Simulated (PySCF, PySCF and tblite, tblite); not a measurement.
# C₈H₁₄S: a path driven as ring inversion, and NMR exchange, part 2 of 3

PySCF and tblite. Atoms count from 0.

## 13. Shieldings, start: CAM-B3LYP/pcSseg-1

The job: settings as JSON, then the geometry in Å.

```
{"job": {"kind": "nmr", "xc": "CAM-B3LYP", "basis": "pcSseg-1", "pop": false}, "charge": 0, "multiplicity": 1}
C      0.810016    -1.402145     0.456739
C     -0.500798    -1.481064     0.634088
C     -1.559885    -1.067797    -0.339861
C     -2.343750     0.156196     0.149932
C     -1.449550     1.312429     0.579207
S     -0.206362     1.806529    -0.676345
C      1.374366     1.482494     0.196708
C      2.252659     0.432914    -0.472432
C      1.516862    -0.882582    -0.756316
H      1.468119    -1.719357     1.257615
H     -0.881133    -1.860699     1.575520
H     -2.262399    -1.894165    -0.478275
H     -1.124686    -0.831865    -1.309125
H     -2.960731    -0.117099     1.010801
H     -3.008218     0.488786    -0.649632
H     -0.898692     1.054849     1.481685
H     -2.056031     2.197758     0.775039
H      1.116639     1.176237     1.208652
H      1.902265     2.436179     0.239007
H      2.637707     0.828540    -1.414080
H      3.103316     0.248137     0.189879
H      2.249879    -1.622484    -1.089228
H      0.815655    -0.714807    -1.571612
```

What it wrote:

```text
coarse grid: 18992 points
cycle   1  E = -711.1012612301  dE =  1.339e+00  |g| = 3.425e-01  |ddm| = 4.271e+00
cycle   2  E = -711.1242472632  dE = -2.299e-02  |g| = 2.430e-01  |ddm| = 7.003e-01
cycle   3  E = -711.1388933754  dE = -1.465e-02  |g| = 4.342e-02  |ddm| = 3.069e-01
cycle   4  E = -711.1393614978  dE = -4.681e-04  |g| = 1.139e-02  |ddm| = 6.291e-02
cycle   5  E = -711.1393955772  dE = -3.408e-05  |g| = 3.056e-03  |ddm| = 2.040e-02
cycle   6  E = -711.1393976966  dE = -2.119e-06  |g| = 7.265e-04  |ddm| = 4.249e-03
final grid: 176624 points
cycle   7  E = -711.2169699527  dE = -4.861e-05  |g| = 4.485e-03  |ddm| = 2.567e-02
cycle   8  E = -711.2169710602  dE = -1.108e-06  |g| = 4.061e-03  |ddm| = 8.006e-03
cycle   9  E = -711.2169751520  dE = -4.092e-06  |g| = 3.625e-04  |ddm| = 3.859e-03
cycle  10  E = -711.2169751807  dE = -2.874e-08  |g| = 1.357e-04  |ddm| = 6.391e-04
cycle  11  E = -711.2169751849  dE = -4.181e-09  |g| = 3.565e-05  |ddm| = 2.073e-04
cycle  12  E = -711.2169751853  dE = -3.395e-10  |g| = 6.107e-06  |ddm| = 4.454e-05
converged SCF energy = -711.2169751853

GIAO shielding tensors (ppm)
atom      isotropic    diamagn.    paramagn.     s11        s22        s33       span
  0 C       43.747     255.813    -212.066    -73.579     54.426    150.395    223.973
  1 C       43.743     255.808    -212.066    -73.585     54.418    150.395    223.980
  2 C      157.963     246.162     -88.200    138.438    166.583    168.866     30.428
  3 C      153.322     246.600     -93.278    139.871    157.541    162.556     22.685
  4 C      139.504     249.299    -109.795    109.975    136.110    172.427     62.451
  5 S      566.984    1057.548    -490.564    394.682    535.398    770.872    376.190
  6 C      139.510     249.293    -109.783    109.990    136.114    172.425     62.434
  7 C      153.323     246.606     -93.283    139.876    157.547    162.546     22.670
  8 C      157.963     246.167     -88.204    138.434    166.596    168.859     30.425
  9 H       26.205      32.139      -5.934     23.172     27.490     27.954      4.782
 10 H       26.206      32.138      -5.932     23.172     27.490     27.956      4.784
 11 H       29.843      28.814       1.030     24.999     27.436     37.095     12.096
 12 H       28.294      31.158      -2.864     25.589     28.338     30.954      5.366
 13 H       30.117      29.774       0.343     25.154     28.064     37.134     11.980
 14 H       30.186      29.802       0.384     25.526     28.119     36.912     11.387
 15 H       29.949      32.311      -2.362     26.974     29.120     33.755      6.782
 16 H       28.512      29.700      -1.188     21.653     28.154     35.729     14.075
 17 H       29.949      32.313      -2.364     26.973     29.121     33.755      6.782
 18 H       28.512      29.705      -1.193     21.652     28.155     35.729     14.077
 19 H       30.186      29.814       0.372     25.525     28.118     36.913     11.388
 20 H       30.118      29.792       0.326     25.155     28.064     37.134     11.978
 21 H       29.843      28.826       1.017     24.998     27.437     37.095     12.097
 22 H       28.293      31.161      -2.868     25.589     28.337     30.953      5.364
```

Wall time 70 s (1 thread of Arm Neoverse V1, shared host); peak memory 1.2 GiB.

This run: HOMO -7.48 eV, LUMO 1.50 eV; dipole 1.44 D.

## 14. Shieldings, saddle of leg 4: CAM-B3LYP/pcSseg-1

The job: settings as JSON, then the geometry in Å.

```
{"job": {"kind": "nmr", "xc": "CAM-B3LYP", "basis": "pcSseg-1", "pop": false}, "charge": 0, "multiplicity": 1}
C      0.451332    -1.993515     0.022031
C     -0.843975    -1.819406    -0.208541
C     -1.645908    -0.588194    -0.533226
C     -1.879623     0.337815     0.678433
C     -1.114039     1.657871     0.646040
S      0.552938     1.591220     1.390221
C      1.653712     1.494808    -0.059332
C      1.573200     0.185408    -0.835082
C      1.610484    -1.042872     0.083475
H      0.750913    -3.005710     0.272279
H     -1.458461    -2.708751    -0.128426
H     -2.618370    -0.923755    -0.899197
H     -1.197212    -0.015268    -1.345310
H     -1.628071    -0.191695     1.599060
H     -2.943140     0.584496     0.725825
H     -1.641567     2.398394     1.248777
H     -1.006690     2.046346    -0.365890
H      2.646920     1.621213     0.373105
H      1.439510     2.352079    -0.699522
H      0.675124     0.173089    -1.445862
H      2.421097     0.159963    -1.524356
H      1.683571    -0.697657     1.121835
H      2.518255    -1.615879    -0.116336
```

What it wrote:

```text
coarse grid: 18992 points
cycle   1  E = -711.0850970282  dE =  1.329e+00  |g| = 3.405e-01  |ddm| = 4.285e+00
cycle   2  E = -711.1080192403  dE = -2.292e-02  |g| = 2.419e-01  |ddm| = 6.944e-01
cycle   3  E = -711.1224890329  dE = -1.447e-02  |g| = 4.460e-02  |ddm| = 3.002e-01
cycle   4  E = -711.1229910780  dE = -5.020e-04  |g| = 1.149e-02  |ddm| = 6.315e-02
cycle   5  E = -711.1230258421  dE = -3.476e-05  |g| = 3.437e-03  |ddm| = 2.001e-02
cycle   6  E = -711.1230285029  dE = -2.661e-06  |g| = 1.094e-03  |ddm| = 4.536e-03
final grid: 176624 points
cycle   7  E = -711.2013635724  dE = -4.941e-05  |g| = 4.545e-03  |ddm| = 2.638e-02
cycle   8  E = -711.2013645413  dE = -9.689e-07  |g| = 4.212e-03  |ddm| = 8.245e-03
cycle   9  E = -711.2013689171  dE = -4.376e-06  |g| = 4.423e-04  |ddm| = 3.965e-03
cycle  10  E = -711.2013689563  dE = -3.921e-08  |g| = 1.998e-04  |ddm| = 6.998e-04
cycle  11  E = -711.2013689654  dE = -9.074e-09  |g| = 6.932e-05  |ddm| = 2.509e-04
cycle  12  E = -711.2013689665  dE = -1.147e-09  |g| = 1.122e-05  |ddm| = 7.987e-05
cycle  13  E = -711.2013689666  dE = -3.820e-11  |g| = 5.182e-06  |ddm| = 1.940e-05
converged SCF energy = -711.2013689666

GIAO shielding tensors (ppm)
atom      isotropic    diamagn.    paramagn.     s11        s22        s33       span
  0 C       43.922     251.858    -207.936    -68.924     49.660    151.030    219.954
  1 C       44.608     252.896    -208.288    -76.723     56.148    154.400    231.123
  2 C      153.620     247.524     -93.904    132.719    156.022    172.120     39.401
  3 C      145.235     245.398    -100.163    134.333    148.288    153.083     18.750
  4 C      144.003     248.006    -104.003    131.271    146.485    154.252     22.981
  5 S      487.350    1056.857    -569.507    343.822    405.903    712.324    368.502
  6 C      141.869     248.282    -106.413    125.726    140.866    159.014     33.288
  7 C      159.846     247.104     -87.258    146.261    162.951    170.327     24.067
  8 C      156.098     247.225     -91.127    142.086    152.734    173.474     31.388
  9 H       26.003      28.890      -2.887     22.442     26.871     28.697      6.255
 10 H       25.697      29.300      -3.602     22.090     26.509     28.493      6.403
 11 H       29.411      30.024      -0.614     24.235     28.048     35.949     11.714
 12 H       29.793      32.179      -2.386     27.171     29.925     32.283      5.112
 13 H       30.503      30.456       0.048     27.804     29.327     34.379      6.575
 14 H       29.562      29.877      -0.315     23.224     28.987     36.475     13.252
 15 H       28.735      29.605      -0.871     21.360     28.788     36.056     14.696
 16 H       30.286      31.336      -1.050     26.246     29.272     35.341      9.095
 17 H       29.646      30.021      -0.375     23.399     27.940     37.598     14.199
 18 H       29.069      30.141      -1.072     22.932     28.177     36.098     13.167
 19 H       29.848      32.873      -3.025     26.587     28.927     34.030      7.442
 20 H       29.939      30.226      -0.287     24.212     28.070     37.534     13.322
 21 H       28.707      30.628      -1.921     24.451     29.988     31.682      7.231
 22 H       29.505      29.490       0.015     23.853     28.302     36.358     12.505
```

Run time: 73 s. Hardware: 1 thread of Arm Neoverse V1, shared host; peak memory 1.3 GiB.

In short: HOMO -7.59 eV, LUMO 1.72 eV; dipole 1.46 D.

## 15. Single-point energy, minimum 3: CAM-B3LYP/pcSseg-1

The job: settings as JSON, then the geometry in Å.

```
{"job": {"kind": "sp", "xc": "CAM-B3LYP", "basis": "pcSseg-1", "pop": false}, "charge": 0, "multiplicity": 1}
C      0.662512    -1.702432     0.419490
C     -0.653570    -1.578794     0.488796
C     -1.562046    -0.797317    -0.407864
C     -2.159019     0.417354     0.317311
C     -1.195113     1.575314     0.550868
S      0.215762     1.167394     1.644358
C      1.648552     1.212569     0.505138
C      1.534115     0.406203    -0.778770
C      1.597276    -1.116402    -0.602358
H      1.149124    -2.299380     1.179405
H     -1.168551    -2.065172     1.308081
H     -2.392210    -1.448126    -0.700177
H     -1.055373    -0.483836    -1.319752
H     -2.550895     0.090971     1.283090
H     -2.996265     0.805255    -0.270913
H     -1.725443     2.387038     1.051179
H     -0.785960     1.955648    -0.383103
H      2.473669     0.852971     1.119279
H      1.820291     2.264451     0.266640
H      0.622735     0.688569    -1.305112
H      2.371458     0.702401    -1.419324
H      2.618107    -1.383770    -0.321552
H      1.398101    -1.573211    -1.577753
```

What it wrote:

```text
coarse grid: 18992 points
cycle   1  E = -711.0853990419  dE =  1.343e+00  |g| = 3.550e-01  |ddm| = 4.277e+00
cycle   2  E = -711.1092364753  dE = -2.384e-02  |g| = 2.605e-01  |ddm| = 7.780e-01
cycle   3  E = -711.1261146577  dE = -1.688e-02  |g| = 4.505e-02  |ddm| = 3.463e-01
cycle   4  E = -711.1266169829  dE = -5.023e-04  |g| = 1.134e-02  |ddm| = 6.321e-02
cycle   5  E = -711.1266495421  dE = -3.256e-05  |g| = 4.140e-03  |ddm| = 2.088e-02
cycle   6  E = -711.1266531520  dE = -3.610e-06  |g| = 1.483e-03  |ddm| = 4.922e-03
final grid: 176624 points
cycle   7  E = -711.2044947583  dE = -4.731e-05  |g| = 5.005e-03  |ddm| = 2.193e-02
cycle   8  E = -711.2044948881  dE = -1.299e-07  |g| = 5.052e-03  |ddm| = 8.966e-03
cycle   9  E = -711.2045011132  dE = -6.225e-06  |g| = 5.601e-04  |ddm| = 4.602e-03
cycle  10  E = -711.2045011731  dE = -5.990e-08  |g| = 2.616e-04  |ddm| = 6.835e-04
cycle  11  E = -711.2045011894  dE = -1.627e-08  |g| = 6.699e-05  |ddm| = 2.894e-04
cycle  12  E = -711.2045011905  dE = -1.060e-09  |g| = 1.081e-05  |ddm| = 9.049e-05
cycle  13  E = -711.2045011905  dE = -3.183e-11  |g| = 4.401e-06  |ddm| = 1.705e-05
converged SCF energy = -711.2045011905
```

Run time: 33 s. Hardware: 1 thread of Arm Neoverse V1, shared host; peak memory 0.93 GiB.

Key values: HOMO -6.75 eV, LUMO 1.56 eV; dipole 1.82 D.

Single-point energy, minimum 4: CAM-B3LYP/pcSseg-1:

The job: settings as JSON, then the geometry in Å.

```
{"job": {"kind": "sp", "xc": "CAM-B3LYP", "basis": "pcSseg-1", "pop": false}, "charge": 0, "multiplicity": 1}
C      0.426725    -2.008449    -0.086153
C     -0.860075    -1.882636    -0.385769
C     -1.731355    -0.653980    -0.414397
C     -1.650433     0.269763     0.818300
C     -1.053722     1.659844     0.565501
S      0.580775     1.939389     1.337059
C      1.744430     1.552509    -0.017486
C      1.489170     0.209133    -0.682374
C      1.388183    -0.936452     0.332432
H      0.849330    -3.003928    -0.136850
H     -1.383798    -2.785767    -0.674187
H     -2.763386    -0.995431    -0.516709
H     -1.518176    -0.078855    -1.321776
H     -1.090123    -0.226015     1.610477
H     -2.663353     0.411069     1.200375
H     -1.683160     2.426493     1.016860
H     -0.953127     1.885676    -0.494926
H      2.720270     1.574943     0.467633
H      1.691352     2.365438    -0.743763
H      0.568701     0.266009    -1.260123
H      2.298691     0.016178    -1.390506
H      1.067019    -0.516717     1.289740
H      2.374449    -1.373402     0.493252
```

What it wrote:

```text
coarse grid: 18992 points
cycle   1  E = -711.0846126358  dE =  1.334e+00  |g| = 3.393e-01  |ddm| = 4.279e+00
cycle   2  E = -711.1078659644  dE = -2.325e-02  |g| = 2.366e-01  |ddm| = 6.737e-01
cycle   3  E = -711.1216102419  dE = -1.374e-02  |g| = 4.563e-02  |ddm| = 2.812e-01
cycle   4  E = -711.1221256641  dE = -5.154e-04  |g| = 1.325e-02  |ddm| = 6.384e-02
cycle   5  E = -711.1221684775  dE = -4.281e-05  |g| = 4.797e-03  |ddm| = 2.057e-02
cycle   6  E = -711.1221735707  dE = -5.093e-06  |g| = 1.489e-03  |ddm| = 5.386e-03
final grid: 176624 points
cycle   7  E = -711.2014754821  dE = -5.160e-05  |g| = 5.043e-03  |ddm| = 2.830e-02
cycle   8  E = -711.2014763634  dE = -8.813e-07  |g| = 4.797e-03  |ddm| = 8.622e-03
cycle   9  E = -711.2014819816  dE = -5.618e-06  |g| = 5.686e-04  |ddm| = 4.304e-03
cycle  10  E = -711.2014820482  dE = -6.663e-08  |g| = 2.390e-04  |ddm| = 7.640e-04
cycle  11  E = -711.2014820611  dE = -1.289e-08  |g| = 7.352e-05  |ddm| = 2.725e-04
cycle  12  E = -711.2014820625  dE = -1.334e-09  |g| = 1.344e-05  |ddm| = 9.521e-05
cycle  13  E = -711.2014820625  dE = -4.525e-11  |g| = 4.563e-06  |ddm| = 1.923e-05
converged SCF energy = -711.2014820625
```

It took 33 s on 1 thread of Arm Neoverse V1, shared host; peak memory 0.93 GiB.

This run: HOMO -7.51 eV, LUMO 1.58 eV; dipole 1.52 D.

## 16. Single-point energy, saddle of leg 5: CAM-B3LYP/pcSseg-1

The job: settings as JSON, then the geometry in Å.

```
{"job": {"kind": "sp", "xc": "CAM-B3LYP", "basis": "pcSseg-1", "pop": false}, "charge": 0, "multiplicity": 1}
C      0.300059    -1.671206    -0.639504
C     -1.025733    -1.665789    -0.647172
C     -2.047227    -0.930794     0.177076
C     -1.622213     0.337314     0.918862
C     -1.015108     1.379025    -0.020186
S      0.324845     2.352019     0.753825
C      1.924756     1.578580     0.233207
C      1.848709     0.305948    -0.587950
C      1.259628    -0.883042     0.199636
H      0.792563    -2.307622    -1.366557
H     -1.504274    -2.328343    -1.361152
H     -2.455261    -1.638922     0.907151
H     -2.870555    -0.670799    -0.496466
H     -0.923465     0.092350     1.717540
H     -2.503981     0.761212     1.405011
H     -1.757158     2.120347    -0.315069
H     -0.618880     0.916476    -0.918588
H      2.464122     1.400537     1.164003
H      2.443207     2.357469    -0.327895
H      1.268311     0.484741    -1.496336
H      2.865469     0.071790    -0.913571
H      0.781518    -0.516440     1.102105
H      2.070669    -1.544852     0.512031
```

What it wrote:

```text
coarse grid: 18992 points
cycle   1  E = -711.0874244246  dE =  1.322e+00  |g| = 3.339e-01  |ddm| = 4.290e+00
cycle   2  E = -711.1117307443  dE = -2.431e-02  |g| = 2.229e-01  |ddm| = 6.661e-01
cycle   3  E = -711.1237743543  dE = -1.204e-02  |g| = 4.560e-02  |ddm| = 2.596e-01
cycle   4  E = -711.1242616025  dE = -4.872e-04  |g| = 1.578e-02  |ddm| = 6.241e-02
cycle   5  E = -711.1243189978  dE = -5.740e-05  |g| = 5.929e-03  |ddm| = 2.151e-02
cycle   6  E = -711.1243269962  dE = -7.998e-06  |g| = 1.410e-03  |ddm| = 5.896e-03
final grid: 176624 points
cycle   7  E = -711.2023602385  dE = -4.954e-05  |g| = 4.924e-03  |ddm| = 2.510e-02
cycle   8  E = -711.2023611805  dE = -9.420e-07  |g| = 4.654e-03  |ddm| = 8.366e-03
cycle   9  E = -711.2023665111  dE = -5.331e-06  |g| = 5.139e-04  |ddm| = 4.184e-03
cycle  10  E = -711.2023665644  dE = -5.333e-08  |g| = 2.259e-04  |ddm| = 6.786e-04
cycle  11  E = -711.2023665762  dE = -1.183e-08  |g| = 6.997e-05  |ddm| = 2.553e-04
cycle  12  E = -711.2023665774  dE = -1.203e-09  |g| = 1.287e-05  |ddm| = 9.132e-05
cycle  13  E = -711.2023665775  dE = -4.752e-11  |g| = 4.724e-06  |ddm| = 1.965e-05
converged SCF energy = -711.2023665775
```

It took 33 s on 1 thread of Arm Neoverse V1, shared host; peak memory 0.93 GiB.

This run: HOMO -7.39 eV, LUMO 1.65 eV; dipole 1.73 D.

**Single-point energy, minimum 5: CAM-B3LYP/pcSseg-1**

The job: settings as JSON, then the geometry in Å.

```
{"job": {"kind": "sp", "xc": "CAM-B3LYP", "basis": "pcSseg-1", "pop": false}, "charge": 0, "multiplicity": 1}
C      0.222985    -1.579495    -0.791133
C     -1.091908    -1.528886    -0.626954
C     -1.881573    -0.914549     0.497871
C     -1.446418     0.501211     0.909071
C     -1.123309     1.374205    -0.297465
S      0.228232     2.560416    -0.006124
C      1.632004     1.492115     0.485601
C      1.907832     0.279221    -0.400428
C      1.294714    -1.046945     0.110308
H      0.602708    -2.049694    -1.690680
H     -1.705047    -1.981978    -1.396316
H     -1.825297    -1.563728     1.377327
H     -2.928290    -0.880878     0.188990
H     -0.574423     0.439746     1.557071
H     -2.241984     0.960362     1.499032
H     -1.967867     1.997320    -0.588625
H     -0.831749     0.764936    -1.152149
H      1.492170     1.201296     1.527634
H      2.468940     2.189883     0.444794
H      1.557492     0.485085    -1.413907
H      2.991968     0.162030    -0.459913
H      0.915618    -0.924264     1.123411
H      2.087100    -1.798164     0.156006
```

What it wrote:

```text
coarse grid: 18992 points
cycle   1  E = -711.0884912639  dE =  1.328e+00  |g| = 3.305e-01  |ddm| = 4.273e+00
cycle   2  E = -711.1127937148  dE = -2.430e-02  |g| = 2.157e-01  |ddm| = 6.594e-01
cycle   3  E = -711.1241064647  dE = -1.131e-02  |g| = 4.505e-02  |ddm| = 2.480e-01
cycle   4  E = -711.1245962010  dE = -4.897e-04  |g| = 1.376e-02  |ddm| = 6.138e-02
cycle   5  E = -711.1246428248  dE = -4.662e-05  |g| = 4.949e-03  |ddm| = 2.147e-02
cycle   6  E = -711.1246481762  dE = -5.351e-06  |g| = 1.267e-03  |ddm| = 5.341e-03
final grid: 176624 points
cycle   7  E = -711.2037563906  dE = -5.057e-05  |g| = 5.024e-03  |ddm| = 2.550e-02
cycle   8  E = -711.2037572724  dE = -8.818e-07  |g| = 4.757e-03  |ddm| = 8.540e-03
cycle   9  E = -711.2037628173  dE = -5.545e-06  |g| = 5.469e-04  |ddm| = 4.232e-03
cycle  10  E = -711.2037628784  dE = -6.102e-08  |g| = 2.185e-04  |ddm| = 7.242e-04
cycle  11  E = -711.2037628892  dE = -1.084e-08  |g| = 7.521e-05  |ddm| = 2.558e-04
cycle  12  E = -711.2037628905  dE = -1.351e-09  |g| = 1.359e-05  |ddm| = 8.950e-05
cycle  13  E = -711.2037628906  dE = -5.252e-11  |g| = 5.119e-06  |ddm| = 2.035e-05
converged SCF energy = -711.2037628906
```

Wall time 33 s (1 thread of Arm Neoverse V1, shared host); peak memory 0.93 GiB.

Key values: HOMO -7.42 eV, LUMO 1.50 eV; dipole 1.77 D.

(Continued in part 3 of 3.)
